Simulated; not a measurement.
**Ca2AgPd2: one candidate structure**

Where does Ca2AgPd2 go from the start given, ThCr2Si2 type (I4/mmm, No. 139)?

Method: DFT PBE, scalar-relativistic, plane waves, PAW.

## 1. The structure to begin with

Symmetry: I4/mmm, No. 139, tetragonal system. The conventional cell has a = 4.357 Å, b = 4.357 Å, c = 11.432 Å, α = 90.00°, β = 90.00°, γ = 90.00°. Ca (site symmetry -4m2) is surrounded by 4 Pd at 2.60 Å. Ag (site symmetry 4/mmm) is surrounded by 8 Pd at 3.40 Å and 8 Ca at 3.59 Å. Pd (site symmetry 4mm) has 4 Ca at 2.60 Å and 1 Pd at 2.88 Å as nearest neighbours.

Coordinates:

```cif
data_structure
_symmetry_space_group_name_H-M 'P 1'
_symmetry_Int_Tables_number 1
_cell_length_a 6.4932
_cell_length_b 6.4932
_cell_length_c 6.4932
_cell_angle_alpha 140.794
_cell_angle_beta 140.794
_cell_angle_gamma 56.650
_cell_volume 108.50
loop_
_atom_site_label
_atom_site_type_symbol
_atom_site_fract_x
_atom_site_fract_y
_atom_site_fract_z
_atom_site_occupancy
Ca1 Ca 0.25000 0.75000 0.50000 1
Ca2 Ca 0.75000 0.25000 0.50000 1
Ag1 Ag 0.00000 0.00000 0.00000 1
Pd1 Pd 0.62600 0.62600 0.00000 1
Pd2 Pd 0.37400 0.37400 0.00000 1
```

## 2. Quick check of gap, pressure and forces

The input, input.yaml:

```yaml
crystal:
  lattice:
    - [-2.1784598317, 2.1784598317, 5.7157609446]
    - [2.1784598317, -2.1784598317, 5.7157609446]
    - [2.1784598317, 2.1784598317, -5.7157609446]
  atoms:
    - { symbol: Ca, position: [0.25, 0.75, 0.5] }
    - { symbol: Ca, position: [0.75, 0.25, 0.5] }
    - { symbol: Ag, position: [0.0, 0.0, 0.0] }
    - { symbol: Pd, position: [0.626, 0.626, 0.0] }
    - { symbol: Pd, position: [0.374, 0.374, 0.0] }
basis:
  ecutwfc: 420
kpoints:
  mp_grid: { grid: [6, 6, 6] }
hamiltonian:
  xc: pbe
scf:
  occupations: { method: gaussian, width: 0.1 }
  lower_state_search: "off"
output:
  forces: true
  stress: true
  eigenvalues: true
```

Command:

```sh
> dft run input.yaml --threads 1 --pin off --max-ram 2560MiB --backend cpu --events-out ev --progress --plain --runs-dir out
```

Output, shortened:

```text
[...]
SCF converged after 9 iterations
Free energy (F): -25168.989807 eV
[...]
E sigma→0 (E₀):  -25168.982816 eV
Entropy (-TS):   -0.013983 eV (-2.797 meV/atom)
Fermi energy:    11.747699 eV
[...]
--- Forces (eV/Å), atoms counted from 1 ---
  atom   1  Ca     0.00000000    -0.00000000     0.00000000
  atom   2  Ca     0.00000000    -0.00000000     0.00000000
  atom   3  Ag    -0.00000000     0.00000000    -0.00000000
  atom   4  Pd     0.00000000     0.00000000    -2.99034976
  atom   5  Pd     0.00000000    -0.00000000     2.99034976
[...]
--- Stress (GPa, compression-positive) ---
       14.600563       0.000000       0.000000
        0.000000      14.600563      -0.000000
        0.000000       0.000000       3.699476
  P = ⅓ Tr σ = 10.9669 GPa (109.669 kbar)
--- Band table (eV; the first three rows and the last of 30) ---
[...]
```

Run time: 6.4 s. Hardware: 1 thread of Arm Neoverse V2, shared host; peak memory 0.41 GiB.

Read-out: pressure 11.0 GPa, largest force 2.99 eV/Å, gap on this mesh none (metal). Stress or forces are large, so a loose relaxation on a coarse mesh comes first.

## 3. Rough relaxation on the coarse mesh

Changes to input.yaml since step 2:

```diff
@@ -24 +24,6 @@
   eigenvalues: true
+relax:
+  adjacent_minimum: "off"
+  f_tol: 0.04
+  max_steps: 70
+  cell: { stress_tol: 0.4 }
```

Command:

```sh
> dft run input.yaml --threads 1 --pin off --max-ram 2560MiB --backend cpu --events-out ev --progress --plain --runs-dir out
```

Output:

```text
Warning: RAYON_NUM_THREADS=1 ignored (pool sized by the plan → 1); use --threads N
basis.fft_grid_basis auto: the FFT boxes are laid along the combinations [[1, 0, 1], [0, 1, 1], [0, 0, 1]] of the cell's own vectors, 4.357, 4.357 and 6.493 Å long. The dense box has 30×30×45 points. Along the cell's own vectors, as sized, it would have 45×45×45, 2.25 times as many. Of the 16 symmetry operations that the crystal satisfies within crystal.symmetry.tolerance (time reversal apart; of a slab, those that keep its plane) the dense box along the cell's own vectors carries 16, and the one as laid loses 12 of those. basis.fft_grid_basis: typed keeps the cell's own vectors: state it where this run's energies or levels are differenced outside the engine with another run's, or held beside a run that keeps those vectors.
Engine: dft, aarch64-unknown-linux-gnu
Pseudopotentials: kind: paw
Pseudopotential: Ca, paw, valence charge 10, recommended cutoff 420 eV (normal), Ca.paw
Pseudopotential: Ag, paw, valence charge 19, recommended cutoff 420 eV (normal), Ag.paw
Pseudopotential: Pd, paw, valence charge 18, recommended cutoff 420 eV (normal), Pd.paw
Functional definition: PBE
  parameter kappa = 0.804
  parameter beta = 0.06672455060314922
  exchange = pbe_x(kappa = kappa, mu = beta*pi^2/3)
  correlation = pbe_c(beta = beta)
Crystal: 5 atoms, lattice volume = 108.501 Å³
Basis set: ecut = 420 eV, 2115 PW (Γ), FFT grids on a1+a3, a2+a3, a3, exchange–correlation on 60×60×90 points (8 copies of the dense FFT grid, shifted against one another)
Bands: 45, of which v1, the nominal top of the filled ones, is band 38 counted from 1 (37 counted from 0)
Symmetry: 16 space group operations
Space group: I4/mmm (ITA 139), of the structure as read, at distance tolerance 4.8e-5 Å
k-points: 30 of 216
Non-local potential: Ca, projectors of the file, l = 0: 3, l = 1: 2, l = 2: 2
Non-local potential: Ag, projectors of the file, l = 0: 3, l = 1: 2, l = 2: 2, l = 3: 1
Non-local potential: Pd, projectors of the file, l = 0: 2, l = 1: 2, l = 2: 2, l = 3: 1
PAW form: soft (Blöchl's): semilocal exchange-correlation on the pseudo side does not see the compensation charge
PAW one-centre angular grid: Ca, 110 points (default); XC on 64 Gauss nodes
PAW one-centre angular grid: Ag, 590 points (default); XC on 64 Gauss nodes
PAW one-centre angular grid: Pd, 590 points (default); XC on 64 Gauss nodes
Initial density: superposition of atomic densities (neutral atoms: chi_scale 0, normalization atom), corrected by the library's trained network
Initial wavefunctions: pseudopotential atomic-orbital guess
Functional: x = pbe(κ = 0.804, μ = 0.2195149727645171), c = pbe(β = 0.06672455060314922)
SCF iter   1: F=—  HF=-25168.997458 eV  |F-HF|=—  |Δ(HF+E_count)|=         —  Δρ=3.60e-3  dr2=4.94e-2  ethr=1.77e-3  ⟨swp⟩=8.4  Hψ=5857  notcnv=0
preconditioner: auto → Kerker (q_TF=auto, 2.565 Å⁻¹)  [metal: Δε(μ)=0.049 eV  Ē_g=10.392 eV  σ=0.100 eV  W_gap=0.27  n_scr=32 (ndim 8)  ℏωp=24.4 eV  f_vac=0.000  D(μ)=2.65/eV (n_scr^D=14)]
SCF iter   2: F=—  HF=-25168.994579 eV  |F-HF|=—  |Δ(HF+E_count)|=   2.88e-3  Δρ=2.64e-3  dr2=2.14e-2  ethr=6.59e-5  ⟨swp⟩=1.0  Hψ=1590  notcnv=0
SCF iter   3: F=—  HF=-25168.992470 eV  |F-HF|=—  |Δ(HF+E_count)|=   2.11e-3  Δρ=3.25e-3  dr2=1.49e-2  ethr=2.85e-5  ⟨swp⟩=2.0  Hψ=1765  notcnv=0
SCF iter   4: F=—  HF=-25168.990172 eV  |F-HF|=—  |Δ(HF+E_count)|=   2.30e-3  Δρ=9.94e-4  dr2=1.98e-3  ethr=1.99e-5  ⟨swp⟩=2.0  Hψ=1534  notcnv=0
SCF iter   5: F=—  HF=-25168.989849 eV  |F-HF|=—  |Δ(HF+E_count)|=   3.23e-4  Δρ=2.48e-4  dr2=1.18e-4  ethr=2.63e-6  ⟨swp⟩=2.1  Hψ=1751  notcnv=0
SCF iter   6: F=—  HF=-25168.989840 eV  |F-HF|=—  |Δ(HF+E_count)|=   9.02e-6  Δρ=6.87e-5  dr2=6.36e-6  ethr=1.58e-7  ⟨swp⟩=2.0  Hψ=1761  notcnv=0
SCF iter   7: F=—  HF=-25168.989808 eV  |F-HF|=—  |Δ(HF+E_count)|=   3.23e-5  Δρ=4.15e-5  dr2=2.46e-6  ethr=8.47e-9  ⟨swp⟩=2.0  Hψ=2324  notcnv=0
SCF iter   8: F=—  HF=-25168.989807 eV  |F-HF|=—  |Δ(HF+E_count)|=   3.21e-7  Δρ=1.20e-5  dr2=3.23e-7  ethr=3.29e-9  ⟨swp⟩=2.0  Hψ=2263  notcnv=0
SCF iter   9: F=-25168.989807 eV  HF=-25168.989807 eV  |F-HF|=3.57e-8  |Δ(HF+E_count)|=   2.39e-9  Δρ=4.31e-6  dr2=5.09e-8  ethr=1.33e-10  ⟨swp⟩=8.9  Hψ=5326  notcnv=0
SCF 1 converged in 9 iterations: F = -25168.989807 eV  dr2 = 5.09e-8
relax step   1: F+E_penalty+E_count = -25168.98980722 eV  Δ(F+E_penalty+E_count) = +0.000e0 eV  max|allowed force component| = 2.990e0 eV/Å  Δτ_max = 0.0000 Å  P = +10.967 GPa  Ω = 108.501 Å³  (9 SCF iters, dr2 threshold 1.00e-7 eV, accepted)
[... from here on, the SCF cycles and remarks between the steps are left out ...]
relax step   2: F+E_penalty+E_count = -25170.06087971 eV  Δ(F+E_penalty+E_count) = -1.071e0 eV  max|allowed force component| = 1.204e-1 eV/Å  Δτ_max = 0.1941 Å  P = +5.071 GPa  Ω = 115.315 Å³  energy of the carried Pulay correction = -1.523e-3 eV  (9 SCF iters, dr2 threshold 5.00e-7 eV, accepted)
relax step   3: F+E_penalty+E_count = -25170.28481874 eV  Δ(F+E_penalty+E_count) = -2.239e-1 eV  max|allowed force component| = 2.575e-1 eV/Å  Δτ_max = 0.0493 Å  P = +1.242 GPa  Ω = 124.887 Å³  energy of the carried Pulay correction = -3.513e-3 eV  (9 SCF iters, dr2 threshold 5.00e-7 eV, accepted)
relax step   4: F+E_penalty+E_count = -25170.39813802 eV  Δ(F+E_penalty+E_count) = -1.133e-1 eV  max|allowed force component| = 1.796e-1 eV/Å  Δτ_max = 0.0271 Å  P = -0.848 GPa  Ω = 131.139 Å³  energy of the carried Pulay correction = -4.728e-3 eV  (9 SCF iters, dr2 threshold 5.00e-7 eV, accepted)
relax step   5: F+E_penalty+E_count = -25170.56512958 eV  Δ(F+E_penalty+E_count) = -1.670e-1 eV  max|allowed force component| = 4.226e-1 eV/Å  Δτ_max = 0.0586 Å  P = -1.796 GPa  Ω = 131.907 Å³  energy of the carried Pulay correction = -4.873e-3 eV  (9 SCF iters, dr2 threshold 5.00e-7 eV, accepted)
relax step   6: F+E_penalty+E_count = -25170.76542258 eV  Δ(F+E_penalty+E_count) = -2.003e-1 eV  max|allowed force component| = 6.752e-1 eV/Å  Δτ_max = 0.0634 Å  P = -2.331 GPa  Ω = 129.961 Å³  energy of the carried Pulay correction = -4.504e-3 eV  (8 SCF iters, dr2 threshold 5.00e-7 eV, accepted)
relax step   7: F+E_penalty+E_count = -25171.01375316 eV  Δ(F+E_penalty+E_count) = -2.483e-1 eV  max|allowed force component| = 6.945e-1 eV/Å  Δτ_max = 0.0838 Å  P = -1.163 GPa  Ω = 124.024 Å³  energy of the carried Pulay correction = -3.340e-3 eV  (9 SCF iters, dr2 threshold 5.00e-7 eV, accepted)
relax step   8: F+E_penalty+E_count = -25171.26631697 eV  Δ(F+E_penalty+E_count) = -2.526e-1 eV  max|allowed force component| = 6.409e-1 eV/Å  Δτ_max = 0.1050 Å  P = -0.243 GPa  Ω = 118.654 Å³  energy of the carried Pulay correction = -2.236e-3 eV  (8 SCF iters, dr2 threshold 5.00e-7 eV, accepted)
relax step   9: F+E_penalty+E_count = -25171.42720984 eV  Δ(F+E_penalty+E_count) = -1.609e-1 eV  max|allowed force component| = 3.276e-1 eV/Å  Δτ_max = 0.1275 Å  P = +0.736 GPa  Ω = 113.888 Å³  energy of the carried Pulay correction = -1.212e-3 eV  (8 SCF iters, dr2 threshold 5.00e-7 eV, accepted)
relax step  10: F+E_penalty+E_count = -25171.42892817 eV  Δ(F+E_penalty+E_count) = -1.718e-3 eV  max|allowed force component| = 2.407e-1 eV/Å  Δτ_max = 0.0574 Å  P = -0.758 GPa  Ω = 115.588 Å³  energy of the carried Pulay correction = -1.582e-3 eV  (8 SCF iters, dr2 threshold 5.00e-7 eV, accepted)
relax step  11: F+E_penalty+E_count = -25171.43634941 eV  Δ(F+E_penalty+E_count) = -7.421e-3 eV  max|allowed force component| = 5.932e-3 eV/Å  Δτ_max = 0.0222 Å  P = +0.003 GPa  Ω = 114.523 Å³  energy of the carried Pulay correction = -1.351e-3 eV  (7 SCF iters, dr2 threshold 5.00e-7 eV, accepted)
relax step  12: F+E_penalty+E_count = -25171.72419323 eV  Δ(F+E_penalty+E_count) = -2.878e-1 eV  max|allowed force component| = 1.858e-2 eV/Å  Δτ_max = 0.0000 Å  P = +3.918 GPa  Ω = 114.523 Å³  stress off target by 5.81e0 GPa  SCF on the basis re-selected at this cell (its energy is not comparable with the rows above)  (8 SCF iters)
relax step  13: F+E_penalty+E_count = -25171.91127663 eV  Δ(F+E_penalty+E_count) = -1.871e-1 eV  max|allowed force component| = 2.246e-1 eV/Å  Δτ_max = 0.0227 Å  P = +0.939 GPa  Ω = 121.254 Å³  energy of the carried Pulay correction = -1.710e-3 eV  (8 SCF iters, dr2 threshold 5.00e-7 eV, accepted)
relax step  14: F+E_penalty+E_count = -25171.91790345 eV  Δ(F+E_penalty+E_count) = -6.627e-3 eV  max|allowed force component| = 1.815e-2 eV/Å  Δτ_max = 0.0198 Å  P = -0.391 GPa  Ω = 124.480 Å³  energy of the carried Pulay correction = -2.894e-3 eV  (7 SCF iters, dr2 threshold 5.00e-7 eV, accepted)
relax step  15: F+E_penalty+E_count = -25171.91968987 eV  Δ(F+E_penalty+E_count) = -1.786e-3 eV  max|allowed force component| = 2.418e-2 eV/Å  Δτ_max = 0.0036 Å  P = +0.033 GPa  Ω = 123.377 Å³  energy of the carried Pulay correction = -2.460e-3 eV  (6 SCF iters, dr2 threshold 5.00e-7 eV, accepted)
relax step  16: F+E_penalty+E_count = -25171.92101281 eV  Δ(F+E_penalty+E_count) = -1.323e-3 eV  max|allowed force component| = 2.416e-2 eV/Å  Δτ_max = 0.0000 Å  P = +0.003 GPa  Ω = 123.377 Å³  stress off target by 7.27e-2 GPa  SCF on the basis re-selected at this cell (its energy is not comparable with the rows above)  (6 SCF iters)
basis re-selected at this cell: Δ(F+E_penalty+E_count) = -1.323e-3 eV, ΔP = -0.030 GPa vs the last step (what re-selecting the basis moved, of the pressure what is left beyond the Pulay correction that the steps carried, after the strain that the cell walked since its last selection, with what the two solves' SCF thresholds leave and, on support functions, any second-order correction that the steps lacked; it is no measure of the basis error at this ecutwfc). The dense FFT grid was sized anew with the basis: this SCF ran on 40×40×40 points, the steps before it on 36×36×40, so part of this shift can come from that change (see relax.cell in the input reference). This SCF's stress stands 7.27e-2 GPa from its target on what of the cell is left free (relax.cell.stress_tol is 4.00e-1 GPa) and its largest allowed force component is 2.42e-2 eV/Å (relax.f_tol is 4.00e-2 eV/Å): within both
SCF converged after 6 iterations
Free energy (F): -25171.921013 eV
Harris-Foulkes:  -25171.921013 eV  (|F-HF|=0.00e0)
Internal energy: -25171.915208 eV  (E = F + TS)
E sigma→0 (E₀):  -25171.918110 eV
Entropy (-TS):   -0.005805 eV (-1.161 meV/atom)
Fermi energy:    10.107178 eV
--- Per-component energies (eV) ---
  E_band       = -1210.038417
  E_kinetic    = 2119.084169
  E_local      = -10085.671071  (includes V_loc(G=0)·N_el)
  E_nonlocal   = 641.131011
  E_hartree    = 4160.905912
  E_xc         = -797.097154
  E_vxc        = -1000.641704  (∫ρ·V_xc dr)
  E_paw        = -13121.984199  (= ΣΔE_a)
  E_vpaw       = -1205.753545  (= ΣTr[D̂ρ^β])
  E_aug_tail   = 0.000691  (compensation charges beyond the density's cutoff)
  E_ewald      = -8088.284567
  E_smearing   = -0.005805  (= −TS)
  E_closure    = 0.000000  (closes the sum)
  Σ components = -25171.921013   (vs F -25171.921013, Δ=0.00e0)
--- Forces (eV/Å), atoms counted from 1 ---
  atom   1  Ca     0.00000000    -0.00000000    -0.00000000
  atom   2  Ca    -0.00000000     0.00000000     0.00000000
  atom   3  Ag    -0.00000000    -0.00000000     0.00000000
  atom   4  Pd     0.00000000    -0.00000000    -0.02415893
  atom   5  Pd    -0.00000000     0.00000000     0.02415893
  max |Σ_I F_I| component: 6.94e-18 eV/Å
--- Stress (GPa, compression-positive) ---
       -0.031438      -0.000000      -0.000000
       -0.000000      -0.031438       0.000000
       -0.000000      -0.000000       0.072716
  P = ⅓ Tr σ = 0.0033 GPa (0.033 kbar)
--- Band table (eV; the first three rows and the last of 30) ---
  k-point 0: bands = ["-81.5490", "-73.6992", "-73.6791", "-45.0391", "-45.0134", "-45.0134", "-39.5590", "-39.4563", "-39.4563", "-39.4374", "-39.4374", "-39.3557", "-30.7485", "-30.7361", "-11.8680", "-11.8267", "-11.7781", "-11.7781", "-11.7113", "-11.7113", "4.8906", "5.7069", "5.8878", "5.8878", "6.0053", "6.0753", "7.1541", "7.1541", "7.3904", "7.4329", "7.4737", "7.7586", "8.3288", "8.3866", "8.7198", "8.7198", "9.8676", "11.6703", "11.6703", "11.9441", "12.0499", "13.6115", "13.9018", "13.9018", "14.7873"]
[... 3 lines left out ...]
--- Relaxed structure (14 steps of the walk, 14 accepted, 2 SCFs on fresh bases) ---
  F+E_penalty+E_count = -25171.92101281 eV   max|allowed force component| = 2.416e-2 eV/Å   (the final SCF, on the basis selected at the relaxed cell)
  cell:  # Å, volume = 123.3767 Å³
    - [-2.7698001495292006, 2.7698001495292006, 4.020464504083346]
    - [2.7698001495292006, -2.7698001495292006, 4.020464504083346]
    - [2.7698001495292006, 2.7698001495292006, -4.020464504083346]
  atoms:
    - { symbol: Ca, position: [0.24999999999999994, 0.75, 0.49999999999999994] }
    - { symbol: Ca, position: [0.75, 0.24999999999999994, 0.49999999999999994] }
    - { symbol: Ag, position: [2.3748738498839478e-18, 2.3748738498839478e-18, -1.878667245670144e-35] }
    - { symbol: Pd, position: [0.6611637387520656, 0.6611637387520656, 1.5482934818669185e-33] }
    - { symbol: Pd, position: [0.33883626124793437, 0.33883626124793437, 1.9585448181007373e-33] }
```

Wall time 1.9 min (1 thread of Arm Neoverse V2, shared host); peak memory 0.47 GiB.

Relaxation path:

```
step  energy from step 1 (eV/cell)  largest force component (eV/Å)  pressure (GPa)  volume (Å³)
   1                        0.0000                          2.9903           10.97       108.50
   2                       -1.0711                          0.1204            5.07       115.31
   3                       -1.2950                          0.2575            1.24       124.89
   4                       -1.4083                          0.1796           -0.85       131.14
   5                       -1.5753                          0.4226           -1.80       131.91
   6                       -1.7756                          0.6752           -2.33       129.96
   7                       -2.0239                          0.6945           -1.16       124.02
   8                       -2.2765                          0.6409           -0.24       118.65
   9                       -2.4374                          0.3276            0.74       113.89
  10                       -2.4391                          0.2407           -0.76       115.59
  11                       -2.4465                          0.0059            0.00       114.52
  12                       -2.7344                          0.0186            3.92       114.52
  13                       -2.9215                          0.2246            0.94       121.25
  14                       -2.9281                          0.0181           -0.39       124.48
  15                       -2.9299                          0.0242            0.03       123.38
  16                       -2.9312                          0.0242            0.00       123.38
```

Step 1 is the start. Steps 12, 16 each repeat the geometry before them on a plane-wave basis chosen anew, so the energy can jump there without any move.

Lengths and angles in the start's conventional setting:

|  | before | after | change |
| --- | --- | --- | --- |
| a (Å) | 4.357 | 5.540 | +27.1 % |
| b (Å) | 4.357 | 5.540 | +27.1 % |
| c (Å) | 11.432 | 8.041 | -29.7 % |
| volume (Å³/atom) | 21.70 | 24.68 | +13.7 % |
| shortest distance (Å) | 2.599 | 2.592 | -0.3 % |
| space group (0.01 Å) | I4/mmm | I4/mmm | same |

The run keeps the 16 symmetry operations of the start, so it could not have lowered the symmetry.

(Continued in part 2 of 2.)
